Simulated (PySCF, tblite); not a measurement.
# C₆H₁₇N₂+, an ion with solvent molecules: infrared bands, NMR shifts, interaction energy and core binding energies, part 3 of 3

tblite 0.8.0 and PySCF 2.14.0. Atoms count from 0, parts from 1. Earlier steps stand in the parts before.

### 7 Interaction energy: TPSS-D3(BJ)/def2-SVP

What the job is given:

```
{"job": {"kind": "inter", "xc": "TPSS", "basis": "def2-SVP", "disp": "d3bj"}, "charge": 1, "multiplicity": 1, "parts": [{"atoms": "0-20", "charge": 1, "multiplicity": 1}, {"atoms": "21-24", "charge": 0, "multiplicity": 1}]}
C     -1.590548    -1.214345    -0.037435
C     -0.693323     0.016023     0.097776
C     -1.516701     1.202373     0.590528
C      0.509935    -0.284802     1.028843
C      1.758112    -0.083375     0.169427
N      1.287462    -0.328970    -1.211180
C     -0.026273     0.344272    -1.256161
H     -1.984379    -1.498754     0.934047
H     -2.434749    -1.001686    -0.688017
H     -1.048540    -2.066815    -0.442897
H     -2.276720     1.465821    -0.140561
H     -2.017172     0.950122     1.520596
H     -0.887704     2.071917     0.763774
H      0.518685     0.375082     1.892534
H      0.455395    -1.308680     1.396969
H      2.574129    -0.754278     0.430847
H      2.112849     0.946588     0.227181
H      1.142342    -1.333161    -1.334587
H      1.997654     0.030497    -1.991934
H      0.141527     1.418552    -1.349416
H     -0.614403     0.000769    -2.105339
N      2.977094     0.528680    -3.057558
H      3.606649    -0.213987    -3.345744
H      2.490664     0.852151    -3.888189
H      3.551630     1.297442    -2.726398
```

Level: TPSS-D3(BJ)/def2-SVP interaction energy, counterpoise and uncorrected, gas phase.

The log of the run:

```text
part 1, own basis, geometry of the cluster
coarse grid: 70808 points
cycle   1  E = -291.3477377152  dE =  6.355e-01  |g| = 5.142e-01  |ddm| = 4.509e+00
cycle   2  E = -291.2840775528  dE =  6.366e-02  |g| = 7.228e-01  |ddm| = 1.615e+00
cycle   3  E = -291.4227111497  dE = -1.386e-01  |g| = 8.897e-02  |ddm| = 9.123e-01
cycle   4  E = -291.4241055958  dE = -1.394e-03  |g| = 4.061e-02  |ddm| = 1.083e-01
cycle   5  E = -291.4244713304  dE = -3.657e-04  |g| = 7.596e-03  |ddm| = 4.022e-02
cycle   6  E = -291.4244849416  dE = -1.361e-05  |g| = 2.130e-03  |ddm| = 1.106e-02
cycle   7  E = -291.4244859553  dE = -1.014e-06  |g| = 5.163e-04  |ddm| = 2.663e-03
final grid: 153448 points
cycle   8  E = -291.4245357571  dE = -2.081e-07  |g| = 6.700e-04  |ddm| = 5.571e-03
cycle   9  E = -291.4245356155  dE =  1.416e-07  |g| = 1.035e-03  |ddm| = 1.612e-03
cycle  10  E = -291.4245358604  dE = -2.449e-07  |g| = 6.211e-05  |ddm| = 9.606e-04
cycle  11  E = -291.4245358613  dE = -9.142e-10  |g| = 1.659e-05  |ddm| = 9.773e-05
converged SCF energy = -291.4245358613

part 2, own basis, geometry of the cluster
coarse grid: 12536 points
cycle   1  E = -56.4696469709  dE = -6.476e-02  |g| = 4.366e-01  |ddm| = 1.627e+00
cycle   2  E = -56.4111169053  dE =  5.853e-02  |g| = 6.625e-01  |ddm| = 9.036e-01
cycle   3  E = -56.5118870543  dE = -1.008e-01  |g| = 2.271e-02  |ddm| = 5.958e-01
cycle   4  E = -56.5120023952  dE = -1.153e-04  |g| = 3.208e-03  |ddm| = 2.617e-02
cycle   5  E = -56.5120043955  dE = -2.000e-06  |g| = 4.047e-04  |ddm| = 2.841e-03
final grid: 27112 points
cycle   6  E = -56.5120051788  dE =  3.042e-08  |g| = 5.115e-04  |ddm| = 7.123e-04
cycle   7  E = -56.5120050958  dE =  8.299e-08  |g| = 8.023e-04  |ddm| = 1.007e-03
cycle   8  E = -56.5120052359  dE = -1.402e-07  |g| = 3.118e-06  |ddm| = 6.165e-04
cycle   9  E = -56.5120052359  dE = -2.316e-12  |g| = 3.943e-07  |ddm| = 3.128e-06
converged SCF energy = -56.5120052359

part 1, own basis, relaxed alone
coarse grid: 70808 points
cycle   1  E = -291.3550111957  dE =  6.547e-01  |g| = 5.055e-01  |ddm| = 4.507e+00
cycle   2  E = -291.2958311390  dE =  5.918e-02  |g| = 7.020e-01  |ddm| = 1.571e+00
cycle   3  E = -291.4275518874  dE = -1.317e-01  |g| = 8.386e-02  |ddm| = 8.912e-01
cycle   4  E = -291.4287698186  dE = -1.218e-03  |g| = 3.833e-02  |ddm| = 1.046e-01
cycle   5  E = -291.4290946676  dE = -3.248e-04  |g| = 7.257e-03  |ddm| = 3.809e-02
cycle   6  E = -291.4291072808  dE = -1.261e-05  |g| = 1.669e-03  |ddm| = 9.766e-03
cycle   7  E = -291.4291079050  dE = -6.243e-07  |g| = 4.739e-04  |ddm| = 2.210e-03
final grid: 153448 points
cycle   8  E = -291.4292209523  dE = -1.933e-07  |g| = 6.751e-04  |ddm| = 5.283e-03
cycle   9  E = -291.4292208242  dE =  1.281e-07  |g| = 1.005e-03  |ddm| = 1.556e-03
cycle  10  E = -291.4292210611  dE = -2.369e-07  |g| = 4.502e-05  |ddm| = 8.962e-04
cycle  11  E = -291.4292210616  dE = -4.553e-10  |g| = 1.564e-05  |ddm| = 6.862e-05
converged SCF energy = -291.4292210616

part 2, own basis, relaxed alone
coarse grid: 12536 points
cycle   1  E = -56.4690499297  dE = -6.083e-02  |g| = 4.389e-01  |ddm| = 1.630e+00
cycle   2  E = -56.4109701914  dE =  5.808e-02  |g| = 6.630e-01  |ddm| = 8.995e-01
cycle   3  E = -56.5116412159  dE = -1.007e-01  |g| = 2.246e-02  |ddm| = 5.912e-01
cycle   4  E = -56.5117538997  dE = -1.127e-04  |g| = 3.222e-03  |ddm| = 2.616e-02
cycle   5  E = -56.5117559173  dE = -2.018e-06  |g| = 4.047e-04  |ddm| = 2.899e-03
final grid: 27112 points
cycle   6  E = -56.5117631910  dE =  3.331e-08  |g| = 5.352e-04  |ddm| = 7.548e-04
cycle   7  E = -56.5117631019  dE =  8.910e-08  |g| = 8.350e-04  |ddm| = 1.048e-03
cycle   8  E = -56.5117632534  dE = -1.515e-07  |g| = 2.315e-06  |ddm| = 6.388e-04
cycle   9  E = -56.5117632534  dE = -1.009e-12  |g| = 3.002e-07  |ddm| = 2.583e-06
converged SCF energy = -56.5117632534

cluster
final grid: 180560 points
cycle   1  E = -347.9797760252  dE = -4.260e-02  |g| = 7.848e-02  |ddm| = 9.504e-01
cycle   2  E = -347.9794890627  dE =  2.870e-04  |g| = 9.646e-02  |ddm| = 2.199e-01
cycle   3  E = -347.9815257134  dE = -2.037e-03  |g| = 2.305e-02  |ddm| = 1.041e-01
cycle   4  E = -347.9816333494  dE = -1.076e-04  |g| = 4.201e-03  |ddm| = 1.912e-02
cycle   5  E = -347.9816362164  dE = -2.867e-06  |g| = 2.006e-03  |ddm| = 4.718e-03
cycle   6  E = -347.9816370898  dE = -8.734e-07  |g| = 1.837e-04  |ddm| = 1.956e-03
cycle   7  E = -347.9816370966  dE = -6.818e-09  |g| = 8.738e-05  |ddm| = 3.528e-04
cycle   8  E = -347.9816370983  dE = -1.710e-09  |g| = 2.547e-05  |ddm| = 1.053e-04
cycle   9  E = -347.9816370984  dE = -1.593e-10  |g| = 4.240e-06  |ddm| = 3.388e-05
converged SCF energy = -347.9816370984

part 1 in the basis of the cluster
final grid: 180560 points
cycle   1  E = -291.4250013488  dE = -4.690e-04  |g| = 7.564e-04  |ddm| = 1.178e-01
cycle   2  E = -291.4250013313  dE =  1.749e-08  |g| = 8.754e-04  |ddm| = 2.038e-03
cycle   3  E = -291.4250014900  dE = -1.587e-07  |g| = 2.299e-04  |ddm| = 9.487e-04
cycle   4  E = -291.4250015004  dE = -1.046e-08  |g| = 4.893e-05  |ddm| = 2.169e-04
cycle   5  E = -291.4250015010  dE = -5.930e-10  |g| = 7.637e-06  |ddm| = 9.982e-05
converged SCF energy = -291.4250015010

part 2 in the basis of the cluster
final grid: 180560 points
cycle   1  E = -56.5167818466  dE = -4.777e-03  |g| = 2.586e-02  |ddm| = 4.843e-01
cycle   2  E = -56.5165530282  dE =  2.288e-04  |g| = 4.196e-02  |ddm| = 5.677e-02
cycle   3  E = -56.5169391451  dE = -3.861e-04  |g| = 3.241e-04  |ddm| = 3.388e-02
cycle   4  E = -56.5169391753  dE = -3.026e-08  |g| = 8.659e-05  |ddm| = 5.709e-04
cycle   5  E = -56.5169391769  dE = -1.522e-09  |g| = 2.042e-05  |ddm| = 9.010e-05
cycle   6  E = -56.5169391770  dE = -1.025e-10  |g| = 1.702e-06  |ddm| = 2.193e-05
converged SCF energy = -56.5169391770

Interaction energy (kcal/mol)
  counterpoise      -26.720
  uncorrected       -30.110
  dispersion part    -1.810
  deformation         2.802
  binding           -23.917

Decomposition of the uncorrected value (kcal/mol)
  electrostatic     -39.950
  Pauli              39.547
  orbital           -27.898
  dispersion         -1.810

Charge of each part in the cluster: 0.882 0.118
```

Run time: 5.4 min. Hardware: 1 thread of Intel Xeon at 2.50GHz, shared host; peak memory 0.62 GiB.

In short: -26.72 kcal/mol with counterpoise, basis-set superposition error 3.39.

### 8 Shielding tensors: B97-D/def2-SVP

Same as in step 7 but for these lines:

```diff
@@ -1,2 +1,2 @@
-{"job": {"kind": "inter", "xc": "TPSS", "basis": "def2-SVP", "disp": "d3bj"}, "charge": 1, "multiplicity": 1, "parts": [{"atoms": "0-20", "charge": 1, "multiplicity": 1}, {"atoms": "21-24", "charge": 0, "multiplicity": 1}]}
+{"job": {"kind": "nmr", "xc": "B97-D", "basis": "def2-SVP", "pop": false}, "charge": 1, "multiplicity": 1, "parts": [{"atoms": "0-20", "charge": 1, "multiplicity": 1}, {"atoms": "21-24", "charge": 0, "multiplicity": 1}]}
 C     -1.590548    -1.214345    -0.037435
```

With the program's defaults for keys left out, this is: GIAO B97-D/def2-SVP NMR shielding, non-relativistic, gas phase.

The log of the run:

```text
coarse grid: 19184 points
cycle   1  E = -347.5292204635  dE =  5.900e-01  |g| = 5.935e-01  |ddm| = 4.879e+00
cycle   2  E = -347.4225346075  dE =  1.067e-01  |g| = 8.859e-01  |ddm| = 1.697e+00
cycle   3  E = -347.6216461000  dE = -1.991e-01  |g| = 1.037e-01  |ddm| = 1.028e+00
cycle   4  E = -347.6236687356  dE = -2.023e-03  |g| = 4.118e-02  |ddm| = 1.239e-01
cycle   5  E = -347.6240400620  dE = -3.713e-04  |g| = 7.752e-03  |ddm| = 4.522e-02
cycle   6  E = -347.6240516803  dE = -1.162e-05  |g| = 3.501e-03  |ddm| = 1.245e-02
cycle   7  E = -347.6240543988  dE = -2.719e-06  |g| = 4.790e-04  |ddm| = 3.633e-03
final grid: 180560 points
cycle   8  E = -347.6573435325  dE = -1.054e-04  |g| = 9.708e-03  |ddm| = 9.505e-02
cycle   9  E = -347.6573095204  dE =  3.401e-05  |g| = 1.532e-02  |ddm| = 2.521e-02
cycle  10  E = -347.6573651887  dE = -5.567e-05  |g| = 1.058e-03  |ddm| = 1.641e-02
cycle  11  E = -347.6573654215  dE = -2.328e-07  |g| = 3.496e-04  |ddm| = 1.272e-03
cycle  12  E = -347.6573654479  dE = -2.640e-08  |g| = 7.981e-05  |ddm| = 3.585e-04
cycle  13  E = -347.6573654492  dE = -1.252e-09  |g| = 3.046e-05  |ddm| = 9.728e-05
cycle  14  E = -347.6573654494  dE = -2.200e-10  |g| = 3.496e-06  |ddm| = 3.301e-05
converged SCF energy = -347.6573654494

GIAO shielding tensors (ppm)
atom      isotropic    diamagn.    paramagn.     s11        s22        s33       span
  0 C      160.045     246.752     -86.707    140.816    153.103    186.218     45.402
  1 C      151.100     252.532    -101.432    126.247    161.469    165.585     39.338
  2 C      162.720     245.666     -82.946    146.378    155.061    186.719     40.341
  3 C      153.269     253.177     -99.908    130.089    146.006    183.713     53.624
  4 C      144.096     254.012    -109.917    106.061    146.860    179.367     73.306
  5 N      189.432     321.962    -132.530    156.894    197.395    214.007     57.113
  6 C      132.608     256.113    -123.505    102.455    138.873    156.496     54.041
  7 H       30.392      31.228      -0.836     26.792     27.904     36.479      9.687
  8 H       30.635      31.184      -0.549     26.971     27.750     37.184     10.214
  9 H       30.925      33.500      -2.576     26.748     29.657     36.369      9.621
 10 H       30.527      30.883      -0.356     26.718     28.030     36.835     10.118
 11 H       30.282      30.743      -0.461     26.522     27.798     36.526     10.003
 12 H       30.746      32.755      -2.009     26.596     29.000     36.641     10.045
 13 H       29.717      33.409      -3.693     25.696     28.556     34.897      9.201
 14 H       29.972      34.042      -4.071     25.433     29.296     35.187      9.754
 15 H       28.621      30.649      -2.028     23.813     26.950     35.099     11.286
 16 H       29.002      33.476      -4.474     24.127     28.254     34.626     10.499
 17 H       28.517      35.186      -6.669     23.570     25.702     36.279     12.709
 18 H       14.721      22.201      -7.480     -0.941      1.003     44.101     45.041
 19 H       29.238      35.655      -6.416     24.245     30.293     33.177      8.932
 20 H       29.028      34.304      -5.276     25.034     28.666     33.385      8.351
 21 N      244.139     310.072     -65.932    241.643    243.772    247.003      5.360
 22 H       30.402      26.330       4.072     25.174     25.888     40.143     14.969
 23 H       30.300      27.500       2.800     24.665     26.589     39.645     14.979
 24 H       30.181      27.645       2.536     24.548     26.614     39.381     14.834

== part 1 alone, relaxed ==
coarse grid: 16264 points
cycle   1  E = -291.0317824082  dE =  6.705e-01  |g| = 5.201e-01  |ddm| = 4.565e+00
cycle   2  E = -290.9555531467  dE =  7.623e-02  |g| = 7.545e-01  |ddm| = 1.670e+00
cycle   3  E = -291.1097559711  dE = -1.542e-01  |g| = 8.770e-02  |ddm| = 9.717e-01
cycle   4  E = -291.1112286653  dE = -1.473e-03  |g| = 3.505e-02  |ddm| = 1.137e-01
cycle   5  E = -291.1115010678  dE = -2.724e-04  |g| = 6.759e-03  |ddm| = 3.675e-02
cycle   6  E = -291.1115117882  dE = -1.072e-05  |g| = 1.775e-03  |ddm| = 9.329e-03
cycle   7  E = -291.1115124843  dE = -6.962e-07  |g| = 4.874e-04  |ddm| = 2.266e-03
final grid: 153448 points
cycle   8  E = -291.1447506379  dE = -8.168e-05  |g| = 8.830e-03  |ddm| = 8.252e-02
cycle   9  E = -291.1447217989  dE =  2.884e-05  |g| = 1.406e-02  |ddm| = 2.252e-02
cycle  10  E = -291.1447689481  dE = -4.715e-05  |g| = 8.532e-04  |ddm| = 1.434e-02
cycle  11  E = -291.1447691038  dE = -1.557e-07  |g| = 2.363e-04  |ddm| = 9.536e-04
cycle  12  E = -291.1447691173  dE = -1.347e-08  |g| = 5.145e-05  |ddm| = 2.989e-04
cycle  13  E = -291.1447691178  dE = -5.275e-10  |g| = 2.116e-05  |ddm| = 7.732e-05
converged SCF energy = -291.1447691178

GIAO shielding tensors (ppm)
atom      isotropic    diamagn.    paramagn.     s11        s22        s33       span
  0 C      160.289     245.805     -85.516    144.923    150.456    185.487     40.563
  1 C      151.672     252.718    -101.046    128.478    160.490    166.048     37.571
  2 C      162.047     245.419     -83.372    147.111    152.677    186.354     39.243
  3 C      152.652     252.034     -99.383    132.444    144.330    181.180     48.736
  4 C      140.584     252.577    -111.993    101.016    142.343    178.393     77.376
  5 N      196.925     318.628    -121.703    166.119    206.034    218.622     52.502
  6 C      129.746     255.479    -125.732     97.076    135.837    156.326     59.250
  7 H       30.265      30.614      -0.350     26.639     27.847     36.307      9.668
  8 H       30.425      30.657      -0.231     26.703     27.727     36.846     10.144
  9 H       30.854      32.527      -1.673     26.780     29.238     36.543      9.763
 10 H       30.413      30.534      -0.121     26.646     27.954     36.639      9.993
 11 H       30.262      30.337      -0.076     26.520     27.740     36.525     10.005
 12 H       30.609      32.148      -1.540     26.444     28.957     36.425      9.981
 13 H       29.468      32.029      -2.561     25.658     28.103     34.642      8.984
 14 H       29.871      33.350      -3.479     25.228     29.272     35.114      9.885
 15 H       28.140      28.099       0.041     23.556     25.897     34.968     11.412
 16 H       28.419      31.493      -3.074     24.247     26.580     34.430     10.183
 17 H       27.295      31.836      -4.541     21.715     23.671     36.500     14.785
 18 H       26.950      26.770       0.180     20.035     22.520     38.295     18.260
 19 H       28.665      33.734      -5.069     23.893     28.993     33.108      9.215
 20 H       28.464      32.881      -4.418     24.620     27.925     32.846      8.226

== part 2 alone, relaxed ==
coarse grid: 2928 points
cycle   1  E = -56.4278657723  dE = -4.991e-02  |g| = 4.542e-01  |ddm| = 1.644e+00
cycle   2  E = -56.3538710078  dE =  7.399e-02  |g| = 7.257e-01  |ddm| = 9.649e-01
cycle   3  E = -56.4740801020  dE = -1.202e-01  |g| = 2.226e-02  |ddm| = 6.493e-01
cycle   4  E = -56.4741914761  dE = -1.114e-04  |g| = 3.448e-03  |ddm| = 2.656e-02
cycle   5  E = -56.4741938218  dE = -2.346e-06  |g| = 4.190e-04  |ddm| = 3.255e-03
final grid: 27112 points
cycle   6  E = -56.4744443422  dE = -8.851e-06  |g| = 4.485e-03  |ddm| = 1.046e-02
cycle   7  E = -56.4744375279  dE =  6.814e-06  |g| = 7.147e-03  |ddm| = 8.841e-03
cycle   8  E = -56.4744485804  dE = -1.105e-05  |g| = 1.388e-04  |ddm| = 5.495e-03
cycle   9  E = -56.4744485846  dE = -4.194e-09  |g| = 1.653e-05  |ddm| = 1.409e-04
cycle  10  E = -56.4744485846  dE = -6.315e-11  |g| = 1.118e-06  |ddm| = 1.608e-05
converged SCF energy = -56.4744485846

GIAO shielding tensors (ppm)
atom      isotropic    diamagn.    paramagn.     s11        s22        s33       span
  0 N      266.234     306.164     -39.930    232.526    283.085    283.092     50.566
  1 H       32.221      30.835       1.385     26.698     27.902     42.062     15.364
  2 H       32.222      30.837       1.385     26.699     27.903     42.063     15.365
  3 H       32.223      30.838       1.385     26.699     27.904     42.065     15.366
```

Wall time 2.8 min (1 thread of Intel Xeon at 2.50GHz, shared host); peak memory 0.83 GiB.

In short: δ C6 58.4, C4 46.9, C1 39.9, C3 37.7, H18 17.19, H17 3.40 ppm.

### 9 Run by run: NMR shifts

Shifts (ppm) of some atoms, chosen among heavy atoms and hydrogens apart, with basis size and wall time:

```tsv
run	C6	C4	C3	H18	H15	N5	N21	functions	time
PBE0/pcSseg-1	61.0	49.1	40.5	18.19	3.50	84.5	24.9	221	3.6 min
B97-D/def2-SVP	58.4	46.9	37.7	17.19	3.29	76.8	22.1	197	2.8 min
```

### 10 Side by side

Energies in kcal/mol, with wall time:

```tsv
run	counterpoise	BSSE	electrostatic	Pauli	orbital	dispersion	time
PBE0-D3(BJ)/def2-SVP	-27.59	3.21	-40.79	38.10	-26.77	-1.34	3.7 min
TPSS-D3(BJ)/def2-SVP	-26.72	3.39	-39.95	39.55	-27.90	-1.81	5.4 min
```

### 11 Summary of results

What follows sums up all 3 parts.

| quantity | value |
| --- | --- |
| binding energy (GFN2-xTB) | -22.11 kcal/mol (rough: tight binding is poor for bare ions) |
| strongest single infrared mode (GFN2-xTB) | 1959 cm⁻¹ |
| $^{13}$C shifts against TMS (PBE0/pcSseg-1) | 61.0, 49.1, 40.5, 40.2, 32.1, 29.5 ppm |
| $^{1}$H shifts against TMS (PBE0/pcSseg-1) | 18.19, 3.50, 3.45, 3.03, 2.96, 2.68, 2.29, 2.05, 1.93, 1.81, 1.77, 1.70, 1.63, 1.49 ppm and more |
| $^{15}$N shifts against NH3 (PBE0/pcSseg-1) | 84.5, 24.9 ppm |
| largest proton shift on binding | H18, +13.15 ppm |
| interaction energy, counterpoise (PBE0-D3(BJ)/def2-SVP) | -27.59 kcal/mol |
| superposition error | 3.21 kcal/mol |
| binding energy (with deformation) | -24.27 kcal/mol |
| ΔG of binding, 298 K, 1 atm (xTB thermal terms) | -14.8 kcal/mol |
| N1s binding energies, SCAN/pcX-2 | N5 411.45, N21 410.64 eV |
| C1s binding energies, SCAN/pcX-2 (standing for 1 of 6 atoms) | C4 296.08 eV |
| range of the shift of N5 | 76.8 to 84.5 ppm |
| range of the interaction energy over the runs of this table | -27.59 to -26.72 kcal/mol |

At its xTB geometry the search ends with the contact H18···N21 (hydrogen bond, 1.53 Å); 4 starts can't prove it the lowest minimum. No mode is imaginary at GFN2-xTB; the softest lies at 20 cm⁻¹. At PBE0/pcSseg-1: Shielding is most anisotropic at C4 (span 76 ppm, paramagnetic term -114 ppm). On binding (GIAO PBE0/pcSseg-1 NMR shielding, non-relativistic, gas phase), H18 moves most among the protons, 13.15 ppm downfield. Of the attraction, electrostatic 59 %, orbital 39 %, dispersion 2 %; Pauli repulsion takes back 38.10 kcal/mol. With harmonic xTB thermal terms the free energy of binding in the gas phase is about -14.8 kcal/mol; soft modes make that rough. The geometry is that of tight binding, not a minimum at this level, so the binding values are rough. A part with a negative deformation was relaxed at another level. The interaction energy runs from -27.59 (PBE0-D3(BJ)/def2-SVP) to -26.72 kcal/mol (TPSS-D3(BJ)/def2-SVP).
